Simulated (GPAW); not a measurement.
Input of a GPAW 26.7.0 run:

The input run.py:

```python
from ase import Atoms
from ase.calculators.mixing import SumCalculator
from ase.filters import FrechetCellFilter
from ase.io import write
from ase.optimize import BFGS
from dftd3.ase import DFTD3
from gpaw import GPAW, PW

atoms = Atoms(['Ti', 'Te'],
              cell=[[0.0, 3.05006681, 3.05006681],
                    [3.05006681, 0.0, 3.05006681],
                    [3.05006681, 3.05006681, 0.0]],
              scaled_positions=[[0.5, 0.5, 0.5],
                                [0.0, 0.0, 0.0]],
              pbc=True)

calc = GPAW(mode=PW(600),
            xc='PBE',
            kpts={'size': (8, 8, 8), 'gamma': True},
            occupations={'name': 'fermi-dirac', 'width': 0.05},
            nbands=19,
            convergence={'density': 1e-05, 'forces': 0.0001},
            maxiter=150,
            txt='gpaw.txt')
atoms.calc = SumCalculator([calc, DFTD3(method='pbe', damping='d3bjm')])
opt = BFGS(FrechetCellFilter(atoms), trajectory='relax.traj', logfile='-')
done = opt.run(fmax=0.02, steps=60)
calc.write('gs.gpw')
write('result.traj', atoms)
print('Converged:', done)
print('Cell:', atoms.cell.cellpar().round(4))
print('Volume:', round(atoms.get_volume(), 4))
print(atoms.get_scaled_positions().round(5))
```

Potentials or basis: GPAW PAW data sets (gpaw-data 1.2.1), pw.

Run with:

```bash
$ OMP_NUM_THREADS=1 python run.py
```

(1) Predict the relaxed cell.

(2) Predict the space group after relaxing (to 0.05 Å).

(3) What does it give for the band gap on the k mesh?

(4) Predict the relaxed volume.

Results:

(1) a = 3.773 Å, b = 3.773 Å, c = 3.773 Å, α = 60.00°, β = 60.00°, γ = 60.00°.

(2) Fm-3m (No. 225).

(3) none (metal or under the smearing width).

(4) 18.99 Å³/atom.

Caveat: the real-space grid changes only in steps as the cell moves; the volume moved by over 15 % at a fixed basis, so the end points are rough; pairwise dispersion overbinds metals, which lowers pressure and volume.

Run time: the GPAW run behind this (2 atoms in its input) needed 77 s (wall time) on one thread of Arm Neoverse V2. The host was shared, so the time is rough.
